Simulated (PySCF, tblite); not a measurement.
# C₇H₄ClF₃: changes of charge, part 2 of 2

tblite 0.8.0 and PySCF 2.14.0. Atoms count from 0.

## Step 12: Single point (C₇H₄ClF₃): wB97X-D3(BJ)/ma-def2-SVP

Geometry: PBE0-D3(BJ)/def2-SVP, that of another charge or spin state.

The job: settings as JSON, then the geometry in Å.

```
{"job": {"kind": "sp", "xc": "wB97X", "basis": "ma-def2-SVP", "d3": "d3bj", "grid": 2}, "charge": 0, "multiplicity": 1}
F     -2.587542    -0.716679    -1.215678
C     -2.225692    -0.286914    -0.016634
F     -2.874038     0.828596     0.261657
F     -2.531983    -1.208761     0.884101
C     -0.718692    -0.069078    -0.004168
C     -0.180106     1.195812     0.329015
C      1.181509     1.369545     0.335327
C      2.021571     0.259075     0.003241
Cl     3.675460     0.468461     0.009638
C      1.478411    -1.018385    -0.332575
C      0.117550    -1.172738    -0.334283
H     -0.851778     2.020498     0.575897
H      1.637974     2.329771     0.585652
H      2.152615    -1.840930    -0.580267
H     -0.331953    -2.135909    -0.588182
```

The log of the run:

```text
coarse grid: 14968 points
cycle   1  E = -1028.1925935981  dE =  2.484e+00  |g| = 9.372e-01  |ddm| = 1.035e+01
cycle   2  E = -1028.2312038134  dE = -3.861e-02  |g| = 9.337e-01  |ddm| = 4.519e+00
cycle   3  E = -1028.3721047113  dE = -1.409e-01  |g| = 6.595e-02  |ddm| = 2.190e+00
cycle   4  E = -1028.3730190435  dE = -9.143e-04  |g| = 2.711e-02  |ddm| = 2.987e-01
cycle   5  E = -1028.3731899140  dE = -1.709e-04  |g| = 7.206e-03  |ddm| = 1.152e-01
cycle   6  E = -1028.3732027905  dE = -1.288e-05  |g| = 2.505e-03  |ddm| = 3.639e-02
cycle   7  E = -1028.3732050514  dE = -2.261e-06  |g| = 6.878e-04  |ddm| = 1.376e-02
final grid: 146504 points
cycle   8  E = -1028.4968517952  dE = -2.913e-05  |g| = 5.183e-03  |ddm| = 1.465e-01
cycle   9  E = -1028.4968527966  dE = -1.001e-06  |g| = 4.710e-03  |ddm| = 1.759e-02
cycle  10  E = -1028.4968560778  dE = -3.281e-06  |g| = 4.237e-04  |ddm| = 6.755e-03
cycle  11  E = -1028.4968561128  dE = -3.493e-08  |g| = 1.239e-04  |ddm| = 1.590e-03
cycle  12  E = -1028.4968561166  dE = -3.797e-09  |g| = 5.219e-05  |ddm| = 6.316e-04
converged SCF energy = -1028.4968561166
```

It took 21 s on 1 thread of Intel Xeon Platinum 8375C at 2.90GHz, shared host; peak memory 1.1 GiB.

## Step 13: Single point (C₇H₄ClF₃+ (doublet), FC(F)(F)[C]1C=CC(=[Cl+])C=C1): wB97X-D3(BJ)/ma-def2-SVP

Geometry: PBE0-D3(BJ)/def2-SVP.

The job, as its differences from that of step 12:

```diff
@@ -1,2 +1,2 @@
-{"job": {"kind": "sp", "xc": "wB97X", "basis": "ma-def2-SVP", "d3": "d3bj", "grid": 2}, "charge": 0, "multiplicity": 1}
+{"job": {"kind": "sp", "xc": "wB97X", "basis": "ma-def2-SVP", "d3": "d3bj", "grid": 2}, "charge": 1, "multiplicity": 2}
 F     -2.587542    -0.716679    -1.215678
```

The log of the run:

```text
final grid: 146504 points
cycle   1  E = -1028.1402152580  dE = -1.992e-02  |g| = 1.510e-01  |ddm| = 1.339e+00
cycle   2  E = -1028.1435507106  dE = -3.335e-03  |g| = 1.348e-01  |ddm| = 1.126e+00
cycle   3  E = -1028.1524051437  dE = -8.854e-03  |g| = 1.529e-02  |ddm| = 5.098e-01
cycle   4  E = -1028.1526113361  dE = -2.062e-04  |g| = 6.839e-03  |ddm| = 5.892e-02
cycle   5  E = -1028.1527173880  dE = -1.061e-04  |g| = 4.327e-03  |ddm| = 3.751e-02
cycle   6  E = -1028.1527572983  dE = -3.991e-05  |g| = 1.838e-03  |ddm| = 2.075e-02
cycle   7  E = -1028.1527683298  dE = -1.103e-05  |g| = 1.155e-03  |ddm| = 1.200e-02
cycle   8  E = -1028.1527722046  dE = -3.875e-06  |g| = 5.489e-04  |ddm| = 6.990e-03
cycle   9  E = -1028.1527735185  dE = -1.314e-06  |g| = 2.570e-04  |ddm| = 3.634e-03
cycle  10  E = -1028.1527737439  dE = -2.254e-07  |g| = 1.481e-04  |ddm| = 1.376e-03
cycle  11  E = -1028.1527738166  dE = -7.272e-08  |g| = 5.392e-05  |ddm| = 1.146e-03
cycle  12  E = -1028.1527738253  dE = -8.692e-09  |g| = 3.279e-05  |ddm| = 5.338e-04
converged SCF energy = -1028.1527738253
```

Wall time 43 s (1 thread of Intel Xeon Platinum 8375C at 2.90GHz, shared host); peak memory 1.4 GiB.

## Step 14: Single point (C7H4ClF3): wB97X-D3(BJ)/ma-def2-SVP in dimethylsulfoxide

Geometry: PBE0-D3(BJ)/def2-SVP.

The job: settings as JSON, then the geometry in Å.

```
{"job": {"kind": "sp", "xc": "wB97X", "basis": "ma-def2-SVP", "d3": "d3bj", "grid": 2, "solvent": "dimethylsulfoxide"}, "charge": 0, "multiplicity": 1}
F     -2.691018    -0.953415    -0.913665
C     -2.219811    -0.217837     0.098774
F     -2.853913     0.956986     0.076078
F     -2.575635    -0.839990     1.229049
C     -0.728284    -0.053784     0.010454
C     -0.130767     1.172540     0.297696
C      1.254033     1.302384     0.251518
C      2.034331     0.196545    -0.082118
Cl     3.754613     0.352986    -0.141070
C      1.445892    -1.035056    -0.373225
C      0.062191    -1.154606    -0.326403
H     -0.750883     2.033243     0.553538
H      1.734125     2.256961     0.471188
H      2.074437    -1.886846    -0.636605
H     -0.407454    -2.112298    -0.560144
```

The log of the run:

```text
final grid: 146504 points
cycle   1  E = -1028.5117496446  dE = -5.197e-04  |g| = 1.091e-02  |ddm| = 1.081e+00
cycle   2  E = -1028.5117967028  dE = -4.706e-05  |g| = 6.320e-03  |ddm| = 2.629e-01
cycle   3  E = -1028.5118061523  dE = -9.450e-06  |g| = 2.441e-03  |ddm| = 4.810e-02
cycle   4  E = -1028.5118084498  dE = -2.297e-06  |g| = 7.418e-04  |ddm| = 4.236e-02
cycle   5  E = -1028.5118086117  dE = -1.620e-07  |g| = 1.829e-04  |ddm| = 6.036e-03
cycle   6  E = -1028.5118086234  dE = -1.163e-08  |g| = 5.937e-05  |ddm| = 1.271e-03
cycle   7  E = -1028.5118086252  dE = -1.789e-09  |g| = 1.696e-05  |ddm| = 9.340e-04
converged SCF energy = -1028.5118086252
```

It took 19 s on 1 thread of Intel Xeon Platinum 8375C at 2.90GHz, shared host; peak memory 1.4 GiB.

## Step 15: Single point (C7H4ClF3+ (doublet), FC(F)(F)[C]1C=CC(=[Cl+])C=C1): wB97X-D3(BJ)/ma-def2-SVP in dimethylsulfoxide

Geometry: PBE0-D3(BJ)/def2-SVP.

The job: settings as JSON, then the geometry in Å.

```
{"job": {"kind": "sp", "xc": "wB97X", "basis": "ma-def2-SVP", "d3": "d3bj", "grid": 2, "solvent": "dimethylsulfoxide"}, "charge": 1, "multiplicity": 2}
F     -2.587542    -0.716679    -1.215678
C     -2.225692    -0.286914    -0.016634
F     -2.874038     0.828596     0.261657
F     -2.531983    -1.208761     0.884101
C     -0.718692    -0.069078    -0.004168
C     -0.180106     1.195812     0.329015
C      1.181509     1.369545     0.335327
C      2.021571     0.259075     0.003241
Cl     3.675460     0.468461     0.009638
C      1.478411    -1.018385    -0.332575
C      0.117550    -1.172738    -0.334283
H     -0.851778     2.020498     0.575897
H      1.637974     2.329771     0.585652
H      2.152615    -1.840930    -0.580267
H     -0.331953    -2.135909    -0.588182
```

The log of the run:

```text
final grid: 146504 points
cycle   1  E = -1028.2399865262  dE = -1.454e-03  |g| = 1.934e-02  |ddm| = 1.260e+00
cycle   2  E = -1028.2401147886  dE = -1.283e-04  |g| = 1.536e-02  |ddm| = 2.344e-01
cycle   3  E = -1028.2402278088  dE = -1.130e-04  |g| = 3.099e-03  |ddm| = 6.666e-02
cycle   4  E = -1028.2402385816  dE = -1.077e-05  |g| = 1.039e-03  |ddm| = 3.588e-02
cycle   5  E = -1028.2402406878  dE = -2.106e-06  |g| = 5.869e-04  |ddm| = 7.649e-03
cycle   6  E = -1028.2402415211  dE = -8.333e-07  |g| = 3.419e-04  |ddm| = 2.922e-03
cycle   7  E = -1028.2402420400  dE = -5.189e-07  |g| = 1.947e-04  |ddm| = 2.696e-03
cycle   8  E = -1028.2402422028  dE = -1.627e-07  |g| = 1.056e-04  |ddm| = 1.268e-03
cycle   9  E = -1028.2402422620  dE = -5.928e-08  |g| = 5.987e-05  |ddm| = 8.918e-04
cycle  10  E = -1028.2402422870  dE = -2.496e-08  |g| = 3.906e-05  |ddm| = 5.367e-04
cycle  11  E = -1028.2402422979  dE = -1.091e-08  |g| = 2.732e-05  |ddm| = 4.011e-04
cycle  12  E = -1028.2402423045  dE = -6.576e-09  |g| = 2.017e-05  |ddm| = 2.754e-04
converged SCF energy = -1028.2402423045
```

Wall time 43 s (1 thread of Intel Xeon Platinum 8375C at 2.90GHz, shared host); peak memory 1.4 GiB.

## Step 16: Changes of charge: wB97X-D3(BJ)/ma-def2-SVP

This step combines the energies above: geometries from PBE0-D3(BJ)/def2-SVP, zero-point and thermal terms from PBE0-D3(BJ)/def2-SVP.

The job: settings as JSON, then the geometry in Å.

```
{"job": {"kind": "rx", "dirs": [1], "geom": {"xc": "PBE0", "basis": "def2-SVP", "d3": "d3bj", "grid": 1}, "hess": 1, "level": {"xc": "wB97X", "basis": "ma-def2-SVP", "d3": "d3bj", "solvents": ["dimethylsulfoxide"]}}, "charge": 0, "multiplicity": 1}
F     -2.691018    -0.953415    -0.913665
C     -2.219811    -0.217837     0.098774
F     -2.853913     0.956986     0.076078
F     -2.575635    -0.839990     1.229049
C     -0.728284    -0.053784     0.010454
C     -0.130767     1.172540     0.297696
C      1.254033     1.302384     0.251518
C      2.034331     0.196545    -0.082118
Cl     3.754613     0.352986    -0.141070
C      1.445892    -1.035056    -0.373225
C      0.062191    -1.154606    -0.326403
H     -0.750883     2.033243     0.553538
H      1.734125     2.256961     0.471188
H      2.074437    -1.886846    -0.636605
H     -0.407454    -2.112298    -0.560144
```

Output (the driver's rows laid out field by field):

```text
ionisation and electron attachment, wB97X-D3(BJ)/ma-def2-SVP // PBE0-D3(BJ)/def2-SVP

row 1
  change                  oxidation
  charge                  1
  multiplicity            2
  vertical_ev             9.8189
  vertical_s2             0.775
  formula                 C7H4ClF3
  smiles                  FC(F)(F)[C]1C=CC(=[Cl+])C=C1
  kept                    yes
  pieces                  1
  point_group             C1
  adiabatic_electronic_ev 9.6031
  adiabatic_ev            9.5742
  free_energy_ev          9.5436
  s2                      0.776
  bonds_moved             7 8 1.728 1.667; 6 7 1.394 1.431; 7 9 1.396 1.428; 4 10 1.396 1.423
  spin_on                 4 C 0.395; 7 C 0.28; 8 Cl 0.212; 6 C 0.134
  charge_moved            8 Cl 0.281; 4 C 0.162; 7 C 0.086
  vertical_back_ev        9.363
  relaxation_parent_ev    0.2402
  relaxation_ion_ev       0.2157
  reorganisation_ev       0.4559
  solution                solvent dimethylsulfoxide, absolute_potential_v 7.3302, solvation_parent_kj -16.09, solvation_ion_kj -229.65
```

Run time: 54 min. Hardware: 1 thread of Intel Xeon Platinum 8375C at 2.90GHz, shared host; peak memory 1.4 GiB.

Energy taken up on oxidation, or given off on reduction (eV; adiabatic with zero-point energy):

```tsv
change	product	vertical	adiabatic	free energy	reorganisation	⟨S²⟩
oxidation (multiplicity 2)	FC(F)(F)[C]1C=CC(=[Cl+])C=C1	9.82	9.57	9.54	0.46	0.78
```

On oxidation to multiplicity 2 charge changes most on Cl8 (+0.28 e), C4 (+0.16 e), C7 (+0.09 e); the spin sits on C4 (0.40), C7 (0.28), Cl8 (0.21); the bond C7–Cl8 goes from 1.728 to 1.667 Å; the absolute potential is 7.33 V in dimethylsulfoxide.

## Step 17: Single point (C7H4ClF3+ (doublet)): wB97X-D3(BJ)/def2-SV(P)

Geometry: PBE0-D3(BJ)/def2-SVP, that of another charge or spin state.

The job, as its differences from that of step 16:

```diff
@@ -1,2 +1,2 @@
-{"job": {"kind": "rx", "dirs": [1], "geom": {"xc": "PBE0", "basis": "def2-SVP", "d3": "d3bj", "grid": 1}, "hess": 1, "level": {"xc": "wB97X", "basis": "ma-def2-SVP", "d3": "d3bj", "solvents": ["dimethylsulfoxide"]}}, "charge": 0, "multiplicity": 1}
+{"job": {"kind": "sp", "xc": "wB97X", "basis": "def2-SV(P)", "d3": "d3bj", "grid": 2}, "charge": 1, "multiplicity": 2}
 F     -2.691018    -0.953415    -0.913665
```

The log of the run:

```text
coarse grid: 14968 points
cycle   1  E = -1027.7100669085  dE =  2.887e+00  |g| = 7.936e-01  |ddm| = 3.452e+00
cycle   2  E = -1027.7188135967  dE = -8.747e-03  |g| = 8.747e-01  |ddm| = 1.571e+00
cycle   3  E = -1027.9889934673  dE = -2.702e-01  |g| = 5.099e-02  |ddm| = 8.083e-01
cycle   4  E = -1027.9905021426  dE = -1.509e-03  |g| = 1.974e-02  |ddm| = 1.191e-01
cycle   5  E = -1027.9908154262  dE = -3.133e-04  |g| = 8.912e-03  |ddm| = 4.771e-02
cycle   6  E = -1027.9908926000  dE = -7.717e-05  |g| = 4.429e-03  |ddm| = 1.492e-02
cycle   7  E = -1027.9909372381  dE = -4.464e-05  |g| = 2.098e-03  |ddm| = 1.159e-02
cycle   8  E = -1027.9909534354  dE = -1.620e-05  |g| = 1.290e-03  |ddm| = 7.005e-03
cycle   9  E = -1027.9909610259  dE = -7.591e-06  |g| = 8.441e-04  |ddm| = 5.190e-03
final grid: 146504 points
cycle  10  E = -1028.1156962505  dE = -3.076e-05  |g| = 3.288e-03  |ddm| = 2.909e-02
cycle  11  E = -1028.1156984768  dE = -2.226e-06  |g| = 2.833e-03  |ddm| = 6.072e-03
cycle  12  E = -1028.1157012632  dE = -2.786e-06  |g| = 5.369e-04  |ddm| = 2.283e-03
cycle  13  E = -1028.1157018584  dE = -5.951e-07  |g| = 3.446e-04  |ddm| = 1.030e-03
cycle  14  E = -1028.1157025047  dE = -6.464e-07  |g| = 2.367e-04  |ddm| = 1.447e-03
cycle  15  E = -1028.1157028634  dE = -3.586e-07  |g| = 1.338e-04  |ddm| = 1.542e-03
cycle  16  E = -1028.1157029411  dE = -7.778e-08  |g| = 4.616e-05  |ddm| = 7.957e-04
cycle  17  E = -1028.1157029504  dE = -9.225e-09  |g| = 3.801e-05  |ddm| = 1.412e-04
converged SCF energy = -1028.1157029504
```

Run time: 27 s. Hardware: 1 thread of Intel Xeon Platinum 8375C at 2.90GHz, shared host; peak memory 0.97 GiB.

Energy -1028.115703 Eh. This run belongs to a set with a faulty input, which the set's summary names.

## Step 18: Single point (C7H4ClF3): wB97X-D3(BJ)/def2-SV(P)

Geometry: PBE0-D3(BJ)/def2-SVP, that of another charge or spin state.

The job: settings as JSON, then the geometry in Å.

```
{"job": {"kind": "sp", "xc": "wB97X", "basis": "def2-SV(P)", "d3": "d3bj", "grid": 2}, "charge": 0, "multiplicity": 1}
F     -2.587542    -0.716679    -1.215678
C     -2.225692    -0.286914    -0.016634
F     -2.874038     0.828596     0.261657
F     -2.531983    -1.208761     0.884101
C     -0.718692    -0.069078    -0.004168
C     -0.180106     1.195812     0.329015
C      1.181509     1.369545     0.335327
C      2.021571     0.259075     0.003241
Cl     3.675460     0.468461     0.009638
C      1.478411    -1.018385    -0.332575
C      0.117550    -1.172738    -0.334283
H     -0.851778     2.020498     0.575897
H      1.637974     2.329771     0.585652
H      2.152615    -1.840930    -0.580267
H     -0.331953    -2.135909    -0.588182
```

The log of the run:

```text
coarse grid: 14968 points
cycle   1  E = -1028.1418895014  dE =  2.474e+00  |g| = 9.929e-01  |ddm| = 4.817e+00
cycle   2  E = -1028.1764298327  dE = -3.454e-02  |g| = 1.001e+00  |ddm| = 1.624e+00
cycle   3  E = -1028.3381810538  dE = -1.618e-01  |g| = 5.847e-02  |ddm| = 7.753e-01
cycle   4  E = -1028.3389390621  dE = -7.580e-04  |g| = 2.566e-02  |ddm| = 1.264e-01
cycle   5  E = -1028.3390900203  dE = -1.510e-04  |g| = 8.275e-03  |ddm| = 4.556e-02
cycle   6  E = -1028.3391072982  dE = -1.728e-05  |g| = 2.086e-03  |ddm| = 1.230e-02
cycle   7  E = -1028.3391089285  dE = -1.630e-06  |g| = 6.712e-04  |ddm| = 3.912e-03
final grid: 146504 points
cycle   8  E = -1028.4627837523  dE = -2.712e-05  |g| = 5.044e-03  |ddm| = 3.418e-02
cycle   9  E = -1028.4627847867  dE = -1.034e-06  |g| = 4.423e-03  |ddm| = 8.179e-03
cycle  10  E = -1028.4627877129  dE = -2.926e-06  |g| = 4.298e-04  |ddm| = 3.156e-03
cycle  11  E = -1028.4627877483  dE = -3.536e-08  |g| = 1.147e-04  |ddm| = 5.661e-04
cycle  12  E = -1028.4627877515  dE = -3.201e-09  |g| = 5.093e-05  |ddm| = 2.403e-04
converged SCF energy = -1028.4627877515
```

Wall time 12 s (1 thread of Intel Xeon Platinum 8375C at 2.90GHz, shared host); peak memory 0.96 GiB.

Energy -1028.462788 Eh. This run belongs to a set with a faulty input, which the set's summary names.

## Step 19: Single point (C₇H₄ClF₃+ (doublet), FC(F)(F)[C]1C=CC(=[Cl+])C=C1): wB97X-D3(BJ)/def2-SV(P)

Geometry: PBE0-D3(BJ)/def2-SVP.

The job, as its differences from that of step 18:

```diff
@@ -1,2 +1,2 @@
-{"job": {"kind": "sp", "xc": "wB97X", "basis": "def2-SV(P)", "d3": "d3bj", "grid": 2}, "charge": 0, "multiplicity": 1}
+{"job": {"kind": "sp", "xc": "wB97X", "basis": "def2-SV(P)", "d3": "d3bj", "grid": 2}, "charge": 1, "multiplicity": 2}
 F     -2.587542    -0.716679    -1.215678
```

The log of the run:

```text
final grid: 146504 points
cycle   1  E = -1028.1124760043  dE = -1.806e-02  |g| = 1.448e-01  |ddm| = 5.579e-01
cycle   2  E = -1028.1155499238  dE = -3.074e-03  |g| = 1.303e-01  |ddm| = 3.198e-01
cycle   3  E = -1028.1238428491  dE = -8.293e-03  |g| = 1.446e-02  |ddm| = 1.539e-01
cycle   4  E = -1028.1240388589  dE = -1.960e-04  |g| = 6.714e-03  |ddm| = 2.017e-02
cycle   5  E = -1028.1241442625  dE = -1.054e-04  |g| = 4.269e-03  |ddm| = 1.679e-02
cycle   6  E = -1028.1241827417  dE = -3.848e-05  |g| = 1.762e-03  |ddm| = 1.144e-02
cycle   7  E = -1028.1241925221  dE = -9.780e-06  |g| = 1.128e-03  |ddm| = 5.849e-03
cycle   8  E = -1028.1241964402  dE = -3.918e-06  |g| = 5.166e-04  |ddm| = 4.035e-03
cycle   9  E = -1028.1241975858  dE = -1.146e-06  |g| = 2.487e-04  |ddm| = 2.414e-03
cycle  10  E = -1028.1241977992  dE = -2.134e-07  |g| = 1.426e-04  |ddm| = 9.800e-04
cycle  11  E = -1028.1241978674  dE = -6.825e-08  |g| = 4.983e-05  |ddm| = 7.178e-04
cycle  12  E = -1028.1241978753  dE = -7.882e-09  |g| = 3.008e-05  |ddm| = 1.697e-04
converged SCF energy = -1028.1241978753
```

Wall time 28 s (1 thread of Intel Xeon Platinum 8375C at 2.90GHz, shared host); peak memory 1.1 GiB.

Energy -1028.124198 Eh. This run belongs to a set with a faulty input, which the set's summary names.

## Step 20: Changes of charge: wB97X-D3(BJ)/ma-def2-SVP

This step combines the energies above: geometries from PBE0-D3(BJ)/def2-SVP, zero-point and thermal terms from PBE0-D3(BJ)/def2-SVP.

The job: settings as JSON, then the geometry in Å.

```
{"job": {"kind": "rx", "dirs": [1], "geom": {"xc": "PBE0", "basis": "def2-SVP", "d3": "d3bj", "grid": 1}, "hess": 1, "level": {"xc": "wB97X", "basis": "ma-def2-SVP", "d3": "d3bj", "basis_products": "def2-SV(P)"}}, "charge": 0, "multiplicity": 1}
F     -2.691018    -0.953415    -0.913665
C     -2.219811    -0.217837     0.098774
F     -2.853913     0.956986     0.076078
F     -2.575635    -0.839990     1.229049
C     -0.728284    -0.053784     0.010454
C     -0.130767     1.172540     0.297696
C      1.254033     1.302384     0.251518
C      2.034331     0.196545    -0.082118
Cl     3.754613     0.352986    -0.141070
C      1.445892    -1.035056    -0.373225
C      0.062191    -1.154606    -0.326403
H     -0.750883     2.033243     0.553538
H      1.734125     2.256961     0.471188
H      2.074437    -1.886846    -0.636605
H     -0.407454    -2.112298    -0.560144
```

Output (the driver's rows laid out field by field):

```text
ionisation and electron attachment, wB97X-D3(BJ)/ma-def2-SVP // PBE0-D3(BJ)/def2-SVP

row 1
  change                  oxidation
  charge                  1
  multiplicity            2
  vertical_ev             10.6119
  vertical_s2             0.774
  formula                 C7H4ClF3
  smiles                  FC(F)(F)[C]1C=CC(=[Cl+])C=C1
  kept                    yes
  pieces                  1
  point_group             C1
  adiabatic_electronic_ev 10.3807
  adiabatic_ev            10.3518
  free_energy_ev          10.3212
  s2                      0.775
  bonds_moved             7 8 1.728 1.667; 6 7 1.394 1.431; 7 9 1.396 1.428; 4 10 1.396 1.423
  spin_on                 4 C 0.392; 7 C 0.275; 8 Cl 0.216; 6 C 0.133
  charge_moved            8 Cl 0.285; 4 C 0.16; 7 C 0.085
  vertical_back_ev        9.2135
  relaxation_parent_ev    1.1672
  relaxation_ion_ev       0.2312
  reorganisation_ev       1.3984
```

Run time: 89 s. Hardware: 1 thread of Intel Xeon Platinum 8375C at 2.90GHz, shared host; peak memory 1.1 GiB.

**Diagnosis.** The input is at fault (the products take a smaller basis than the parent), so its values are no properties of the molecule.

## Step 21: Outcome

This closing draws on all 2 parts.

```
                                    quantity                                value
   strongest single infrared mode (GFN2-xTB)                1032 cm⁻¹, 306 km/mol
                zero-point energy (GFN2-xTB)                        57.4 kcal/mol
                                 point group                                   C1
        rotational constants (main isotopes)                 2.85, 0.45, 0.41 GHz
ionisation energy (wB97X-D3(BJ)/ma-def2-SVP)  vertical 9.82 eV, adiabatic 9.57 eV
                                        runs   0 failed, 1 ended on unsound input
```

In words: All 39 modes are real, so the xTB geometry is a minimum. The strongest single mode, at 1032 cm⁻¹, moves mainly C1. GFN2-xTB is a fitted tight-binding method: band positions and strengths are rough. Its intensities can rank the bands wrongly. Over 5 steps the energy fell by 0.030 eV; of the close pairs, C10–H14 changed most, 1.079 to 1.092 Å (PBE0/def2-SVP). At wB97X-D3(BJ)/ma-def2-SVP, relaxation with the zero-point term after oxidation moves the energy taken up from 9.82 eV (vertical) to 9.57 eV (adiabatic, with zero-point energy).
